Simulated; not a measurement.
# C8H7F: geometry at several levels, part 2 of 3

Aim: geometry at several levels, for C8H7F, with the cost of each level.

Gaussian bases.

## 4. Relaxation, HF/6-31G*

input.yaml

```yaml
crystal:
  periodic: [false, false, false]
  atoms:
    - { symbol: C, position_ang: [2.26506971, -1.1319721, 0.26576186] }
    - { symbol: C, position_ang: [3.2800018, -1.56192153, -0.25804206] }
    - { symbol: F, position_ang: [-0.89160259, 0.68807628, -2.21399294] }
    - { symbol: C, position_ang: [-0.87205809, 0.51929903, -0.88040421] }
    - { symbol: C, position_ang: [-1.39090265, -0.66233994, -0.33505906] }
    - { symbol: C, position_ang: [-1.3674234, -0.83096536, 1.05806505] }
    - { symbol: C, position_ang: [-0.83126244, 0.16874919, 1.88821422] }
    - { symbol: C, position_ang: [-0.31629753, 1.34600761, 1.31821152] }
    - { symbol: C, position_ang: [-0.33266465, 1.52939703, -0.07314836] }
    - { symbol: H, position_ang: [1.36403496, -0.75022871, 0.7305381] }
    - { symbol: H, position_ang: [4.17879044, -1.94239928, -0.7241999] }
    - { symbol: H, position_ang: [-1.7993162, -1.43053896, -1.00702453] }
    - { symbol: H, position_ang: [-1.76956052, -1.75642396, 1.49715568] }
    - { symbol: H, position_ang: [-0.81428291, 0.0302306, 2.9792375] }
    - { symbol: H, position_ang: [0.10772424, 2.13150517, 1.96180695] }
    - { symbol: H, position_ang: [0.06837984, 2.43782492, -0.54469981] }
basis:
  gaussian: { orbitals: "6-31G*" }
hamiltonian:
  xc: hf
relax:
  f_tol: 0.004
  max_steps: 150
```

Launch:

```
$ dft run input.yaml --threads 4 --pin off --max-ram 10240MiB --backend cpu --events-out ev --progress --plain --runs-dir out
```

The log of the run:

```text
Warning: RAYON_NUM_THREADS=4 ignored (pool sized by the plan → 4); use --threads N
The last accepted step is kept in <dir> (removed where the run ends without a failure and the disk answers)
Engine: dft, x86_64-unknown-linux-gnu
Functional definition: HF
  exchange = exact_x
  correlation = 0
1689 factors; integrals over basis functions are off by at most 4.1e-4 eV
mean field evaluation 1: about -11053.5312 eV, gradient 3.7e1 eV
mean field evaluation 2: about -11053.6917 eV, gradient 3.7e1 eV
mean field evaluation 4: about -11057.6618 eV, gradient 5.2e0 eV
mean field evaluation 8: about -11057.7350 eV, gradient 2.5e-4 eV
mean field -11057.73495178 eV, -406.3642642761 hartree, gradient 1.8e-5 eV, S^2 0.000000; 0 other end points of the search recorded, 0 dependent functions left out
the calculation of the forces begins
reference -11057.73495178 eV, -406.3642642761 hartree; 32, 32 occupied and 117, 117 virtual orbitals, 1689 factors
relax step   1: F+E_penalty+E_count = -11057.73495178 eV  Δ(F+E_penalty+E_count) = +0.000e0 eV  max|allowed force component| = 2.515e0 eV/Å  Δτ_max = 0.0000 Å  (39 SCF iters, accepted)
these checks for a lower state are left out or cut short: starts, cluster_reference, orbital_swaps, neighbouring_geometries, increment
1689 factors; integrals over basis functions are off by at most 3.8e-4 eV
mean field evaluation 16: about -11057.9844 eV, gradient 4.7e-3 eV
mean field -11057.98439049 eV, -406.3734309795 hartree, gradient 4.9e-5 eV, S^2 0.000000; 0 other end points of the search recorded, 0 dependent functions left out
the calculation of the forces begins
reference -11057.98439049 eV, -406.3734309795 hartree; 32, 32 occupied and 117, 117 virtual orbitals, 1689 factors
relax step   2: F+E_penalty+E_count = -11057.98439049 eV  Δ(F+E_penalty+E_count) = -2.494e-1 eV  max|allowed force component| = 7.442e-1 eV/Å  Δτ_max = 0.1929 Å  (36 SCF iters, accepted)
these checks for a lower state are left out or cut short: starts, cluster_reference, orbital_swaps, neighbouring_geometries, increment
1689 factors; integrals over basis functions are off by at most 3.7e-4 eV
mean field -11057.99963273 eV, -406.3739911214 hartree, gradient 4.6e-5 eV, S^2 0.000000; 0 other end points of the search recorded, 0 dependent functions left out
the calculation of the forces begins
reference -11057.99963273 eV, -406.3739911214 hartree; 32, 32 occupied and 117, 117 virtual orbitals, 1689 factors
relax step   3: F+E_penalty+E_count = -11057.99963273 eV  Δ(F+E_penalty+E_count) = -1.524e-2 eV  max|allowed force component| = 4.831e-2 eV/Å  Δτ_max = 0.1325 Å  (38 SCF iters, accepted)
[... from here on, the SCF cycles and remarks between the steps are left out ...]
relax step   4: F+E_penalty+E_count = -11058.00102892 eV  Δ(F+E_penalty+E_count) = -1.396e-3 eV  max|allowed force component| = 1.050e-1 eV/Å  Δτ_max = 0.0583 Å  (39 SCF iters, accepted)
relax step   5: F+E_penalty+E_count = -11058.00139493 eV  Δ(F+E_penalty+E_count) = -3.660e-4 eV  max|allowed force component| = 2.391e-2 eV/Å  Δτ_max = 0.0303 Å  (38 SCF iters, accepted)
relax step   6: F+E_penalty+E_count = -11058.00172802 eV  Δ(F+E_penalty+E_count) = -3.331e-4 eV  max|allowed force component| = 1.953e-2 eV/Å  Δτ_max = 0.0580 Å  (38 SCF iters, accepted)
relax step   7: F+E_penalty+E_count = -11058.00196143 eV  Δ(F+E_penalty+E_count) = -2.334e-4 eV  max|allowed force component| = 4.521e-2 eV/Å  Δτ_max = 0.0706 Å  (38 SCF iters, accepted)
relax step   8: F+E_penalty+E_count = -11058.00218665 eV  Δ(F+E_penalty+E_count) = -2.252e-4 eV  max|allowed force component| = 4.255e-2 eV/Å  Δτ_max = 0.0232 Å  (39 SCF iters, accepted)
relax step   9: F+E_penalty+E_count = -11058.00275198 eV  Δ(F+E_penalty+E_count) = -5.653e-4 eV  max|allowed force component| = 8.316e-2 eV/Å  Δτ_max = 0.0914 Å  (36 SCF iters, accepted)
relax step  10: F+E_penalty+E_count = -11058.00294330 eV  Δ(F+E_penalty+E_count) = -1.913e-4 eV  max|allowed force component| = 4.115e-2 eV/Å  Δτ_max = 0.0409 Å  (39 SCF iters, accepted)
relax step  11: F+E_penalty+E_count = -11058.00311650 eV  Δ(F+E_penalty+E_count) = -1.732e-4 eV  max|allowed force component| = 5.186e-2 eV/Å  Δτ_max = 0.0429 Å  (37 SCF iters, accepted)
relax step  12: F+E_penalty+E_count = -11058.00326760 eV  Δ(F+E_penalty+E_count) = -1.511e-4 eV  max|allowed force component| = 5.120e-2 eV/Å  Δτ_max = 0.0492 Å  (39 SCF iters, accepted)
relax step  13: F+E_penalty+E_count = -11058.00345363 eV  Δ(F+E_penalty+E_count) = -1.860e-4 eV  max|allowed force component| = 3.070e-2 eV/Å  Δτ_max = 0.0418 Å  (38 SCF iters, accepted)
relax step  14: F+E_penalty+E_count = -11058.00358240 eV  Δ(F+E_penalty+E_count) = -1.288e-4 eV  max|allowed force component| = 1.884e-2 eV/Å  Δτ_max = 0.0430 Å  (38 SCF iters, accepted)
relax step  15: F+E_penalty+E_count = -11058.00365036 eV  Δ(F+E_penalty+E_count) = -6.795e-5 eV  max|allowed force component| = 6.662e-2 eV/Å  Δτ_max = 0.0577 Å  (39 SCF iters, accepted)
relax step  16: F+E_penalty+E_count = -11058.00372875 eV  Δ(F+E_penalty+E_count) = -7.840e-5 eV  max|allowed force component| = 1.556e-2 eV/Å  Δτ_max = 0.0210 Å  (39 SCF iters, accepted)
relax step  17: F+E_penalty+E_count = -11058.00373304 eV  Δ(F+E_penalty+E_count) = -4.285e-6 eV  max|allowed force component| = 5.954e-2 eV/Å  Δτ_max = 0.0288 Å  (38 SCF iters, accepted)
relax step  18: F+E_penalty+E_count = -11058.00379685 eV  Δ(F+E_penalty+E_count) = -6.381e-5 eV  max|allowed force component| = 1.791e-2 eV/Å  Δτ_max = 0.0222 Å  (39 SCF iters, accepted)
relax step  19: F+E_penalty+E_count = -11058.00380623 eV  Δ(F+E_penalty+E_count) = -9.377e-6 eV  max|allowed force component| = 3.250e-2 eV/Å  Δτ_max = 0.0434 Å  (39 SCF iters, accepted)
relax step  20: F+E_penalty+E_count = -11058.00382813 eV  Δ(F+E_penalty+E_count) = -2.191e-5 eV  max|allowed force component| = 1.400e-2 eV/Å  Δτ_max = 0.0047 Å  (29 SCF iters, accepted)
relax step  21: F+E_penalty+E_count = -11058.00383949 eV  Δ(F+E_penalty+E_count) = -1.136e-5 eV  max|allowed force component| = 7.928e-3 eV/Å  Δτ_max = 0.0148 Å  (39 SCF iters, accepted)
relax step  22: F+E_penalty+E_count = -11058.00384993 eV  Δ(F+E_penalty+E_count) = -1.043e-5 eV  max|allowed force component| = 1.859e-2 eV/Å  Δτ_max = 0.0371 Å  (38 SCF iters, accepted)
relax step  23: F+E_penalty+E_count = -11058.00385559 eV  Δ(F+E_penalty+E_count) = -5.663e-6 eV  max|allowed force component| = 9.146e-3 eV/Å  Δτ_max = 0.0098 Å  (29 SCF iters, accepted)
relax step  24: F+E_penalty+E_count = -11058.00386053 eV  Δ(F+E_penalty+E_count) = -4.941e-6 eV  max|allowed force component| = 1.683e-3 eV/Å  Δτ_max = 0.0128 Å  (29 SCF iters, accepted)
relax step  25: F+E_penalty+E_count = -11058.00386215 eV  Δ(F+E_penalty+E_count) = -1.620e-6 eV  max|allowed force component| = 1.573e-3 eV/Å  Δτ_max = 0.0122 Å  (28 SCF iters, accepted)
these checks for a lower state are left out or cut short: starts, cluster_reference, orbital_swaps, neighbouring_geometries, increment
1689 factors; integrals over basis functions are off by at most 3.6e-4 eV
mean field -11058.00386274 eV, -406.3741465713 hartree, gradient 4.6e-5 eV, S^2 0.000000; 0 other end points of the search recorded, 0 dependent functions left out
the calculation of the forces begins
reference -11058.00386274 eV, -406.3741465713 hartree; 32, 32 occupied and 117, 117 virtual orbitals, 1689 factors
relax step  26: F+E_penalty+E_count = -11058.00386274 eV  Δ(F+E_penalty+E_count) = -5.861e-7 eV  max|allowed force component| = 3.698e-3 eV/Å  Δτ_max = 0.0139 Å  (38 SCF iters, accepted)
1689 factors; integrals over basis functions are off by at most 3.6e-4 eV
mean field evaluation 192: about -11058.0039 eV, gradient 2.1e-4 eV
mean field -11058.00386274 eV, -406.3741465713 hartree, gradient 4.6e-5 eV, S^2 0.000000; 1 other end points of the search recorded, 0 dependent functions left out
the calculation of the forces begins
reference -11058.00386274 eV, -406.3741465713 hartree; 32, 32 occupied and 117, 117 virtual orbitals, 1689 factors
Total energy: -11058.00386274 eV, -406.3741465713 hartree
Atom 0 at     2.647075    -1.296406     0.086722 Å, force     0.003677    -0.001716    -0.000513 eV/Å
Atom 1 at     3.715536    -1.800524    -0.015721 Å, force    -0.003698     0.001730     0.000491 eV/Å
Atom 2 at    -1.384924     0.916349    -2.129260 Å, force     0.000039     0.000008    -0.000223 eV/Å
Atom 3 at    -1.186315     0.666180    -0.838490 Å, force    -0.000132     0.000025     0.000316 eV/Å
Atom 4 at    -1.608836    -0.540511    -0.322232 Å, force     0.000256    -0.000030     0.000012 eV/Å
Atom 5 at    -1.399956    -0.792867     1.024662 Å, force    -0.000203    -0.000036    -0.000101 eV/Å
Atom 6 at    -0.778196     0.150256     1.829407 Å, force    -0.000307     0.000110     0.000311 eV/Å
Atom 7 at    -0.362518     1.354583     1.281240 Å, force    -0.000087     0.000198    -0.000072 eV/Å
Atom 8 at    -0.564054     1.622137    -0.063839 Å, force     0.000183    -0.000183    -0.000006 eV/Å
Atom 9 at     1.694014    -0.846734     0.178092 Å, force     0.002111    -0.000995    -0.000200 eV/Å
Atom 10 at     4.667813    -2.249766    -0.107505 Å, force    -0.002137     0.001014     0.000149 eV/Å
Atom 11 at    -2.087725    -1.254664    -0.965386 Å, force     0.000028     0.000029     0.000085 eV/Å
Atom 12 at    -1.723669    -1.728441     1.443470 Å, force     0.000060    -0.000021    -0.000060 eV/Å
Atom 13 at    -0.619033    -0.051306     2.872843 Å, force     0.000164    -0.000055    -0.000203 eV/Å
Atom 14 at     0.120644     2.089206     1.899603 Å, force     0.000059    -0.000023    -0.000060 eV/Å
Atom 15 at    -0.251225     2.546808    -0.511186 Å, force    -0.000013    -0.000054     0.000074 eV/Å
Dipole moment:    -0.006337    -0.037765     0.341682 e Å
```

Wall time 85 s (4 threads of Oxide Virtual Turin-like (Zen 5), shared host); peak memory 0.43 GiB.

Step by step:

```
step  E - E(step 1) (eV)  largest force component (eV/Å)
   1              0.0000                          2.5155
   2             -0.2494                          0.7442
   3             -0.2647                          0.0483
   4             -0.2661                          0.1050
   5             -0.2664                          0.0239
   6             -0.2668                          0.0195
   7             -0.2670                          0.0452
   8             -0.2672                          0.0425
   9             -0.2678                          0.0832
  10             -0.2680                          0.0412
  11             -0.2682                          0.0519
  12             -0.2683                          0.0512
  13             -0.2685                          0.0307
  14             -0.2686                          0.0188
  15             -0.2687                          0.0666
  16             -0.2688                          0.0156
  17             -0.2688                          0.0595
  18             -0.2688                          0.0179
  19             -0.2689                          0.0325
  20             -0.2689                          0.0140
  21             -0.2689                          0.0079
  22             -0.2689                          0.0186
  23             -0.2689                          0.0091
  24             -0.2689                          0.0017
  25             -0.2689                          0.0016
  26             -0.2689                          0.0037
```

Step 1 is the start.

Before: Bond lengths (14 of 15 bonds, heavy atoms first): C1–C2 1.220 Å, F3–C4 1.344 Å, C4–C5 1.401 Å, C5–C6 1.403 Å, C6–C7 1.406 Å, C7–C8 1.406 Å, C4–C9 1.401 Å, C8–C9 1.403 Å, C1–H10 1.083 Å, C2–H11 1.082 Å, C5–H12 1.099 Å, C6–H13 1.100 Å, C7–H14 1.100 Å, C8–H15 1.100 Å. Angles (14 of 20 angles, heavy atoms first): F3–C4–C5 119.1°, F3–C4–C9 119.1°, C5–C4–C9 121.8°, C4–C5–C6 118.8°, C5–C6–C7 120.5°, C6–C7–C8 119.7°, C7–C8–C9 120.5°, C4–C9–C8 118.8°, C1–C2–H11 179.9°, C2–C1–H10 180.0°, C4–C5–H12 119.3°, C6–C5–H12 121.9°, C5–C6–H13 119.4°, C7–C6–H13 120.1°.

After: Bond lengths (14 of 15 bonds, heavy atoms first): C1–C2 1.186 Å, F3–C4 1.330 Å, C4–C5 1.379 Å, C5–C6 1.386 Å, C6–C7 1.387 Å, C7–C8 1.387 Å, C4–C9 1.379 Å, C8–C9 1.386 Å, C1–H10 1.058 Å, C2–H11 1.057 Å, C5–H12 1.074 Å, C6–H13 1.075 Å, C7–H14 1.075 Å, C8–H15 1.075 Å. Angles (14 of 20 angles, heavy atoms first): F3–C4–C5 118.8°, F3–C4–C9 118.8°, C5–C4–C9 122.3°, C4–C5–C6 118.5°, C5–C6–C7 120.5°, C6–C7–C8 119.7°, C7–C8–C9 120.5°, C4–C9–C8 118.5°, C1–C2–H11 180.0°, C2–C1–H10 180.0°, C4–C5–H12 119.6°, C6–C5–H12 121.9°, C5–C6–H13 119.4°, C7–C6–H13 120.1°.

(Part 2 of 3 ends here.)
